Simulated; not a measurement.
Working through a ladder of methods at one geometry of C2H5BCl2, SMILES CCB(Cl)Cl

Computed with the Python package of the program (0.2.0).

The cells in order, each with its output:

```python
from pathlib import Path
import warnings

import dft as az
from ase import Atoms
import numpy as np
```

```python
warnings.simplefilter("ignore", az.DeckWarning)
```

```python
atoms = Atoms(["C", "C", "B", "Cl", "Cl", "H", "H", "H", "H", "H"], positions=[
    [-0.6134, -0.5339, 0.9342],
    [0.5888, 0.0324, 0.2306],
    [0.243, 0.5303, -1.2657],
    [-0.2137, -0.6633, -2.5361],
    [0.5615, 2.2821, -1.7395],
    [-1.0724, -1.3497, 0.3751],
    [-1.4096, 0.3084, 0.9832],
    [-0.3695, -0.7902, 1.9488],
    [1.3611, -0.7517, 0.2302],
    [1.0072, 0.8842, 0.8421],
])
molecule = az.Crystal.molecule_from_ase(atoms)
```

```python
base = molecule.calculation().basis(gaussian="cc-pVDZ")
```

```python
print("functional    E (Ha)        dipole (D)   HOMO (eV)  LUMO (eV)")
for name in ["blyp", "r2scan0", "hf", "lda", "revpbe", "r2scan"]:
    rep = base.functional(name).forces().orbitals().run(runs_dir="runs").report
    lines = Path(rep["orbitals_path"]).read_text().splitlines()
    field_of = lambda key: [line.split("=")[1].strip() for line in lines if line.startswith(key)]
    orbitals = [(27.211386 * float(e), s, float(n)) for e, s, n in zip(field_of("Ene="), field_of("Spin="), field_of("Occup="))]
    homo = max(e for e, _, n in orbitals if n > 0.5)
    lumo = min(e for e, _, n in orbitals if n < 0.5)
    dipole = 4.803205 * np.linalg.norm(rep["charge_distribution"]["dipole_moment_e_ang"])
    print(f"{name:10s} {rep['free_energy_ev'] / 27.211386246:14.6f} {dipole:9.3f} {homo:11.3f} {lumo:10.3f}")
```

    functional    E (Ha)        dipole (D)   HOMO (eV)  LUMO (eV)
    blyp         -1024.484111     1.475      -7.139     -2.217
    r2scan0      -1024.431073     1.779      -8.991     -1.377
    hf           -1022.432476     1.948     -12.108      2.234
    lda          -1020.540862     1.556      -7.394     -2.649
    revpbe       -1024.365323     1.555      -7.284     -2.340
    r2scan       -1024.442037     1.706      -7.701     -2.185

Notes:
- Total energies depend on the basis set; only differences at equal settings carry meaning.
- The geometry is a force-field or estimated start, not a minimum of this method, and the basis set is short of its limit. A lower total doesn't mark the better method: functionals have no common bound, and MP2 and coupled cluster aren't variational.
- Levels such as HOMO and LUMO are orbital energies: with these approximate functionals they aren't the ionisation energy and electron affinity, and their gap isn't the fundamental gap.
- For Al to Cl the sets with a tight d function, cc-pV(X+d)Z, are usual.
- Timing: 29 s on 1 thread of Arm Neoverse V2 (shared host), peak memory 0.31 GiB.
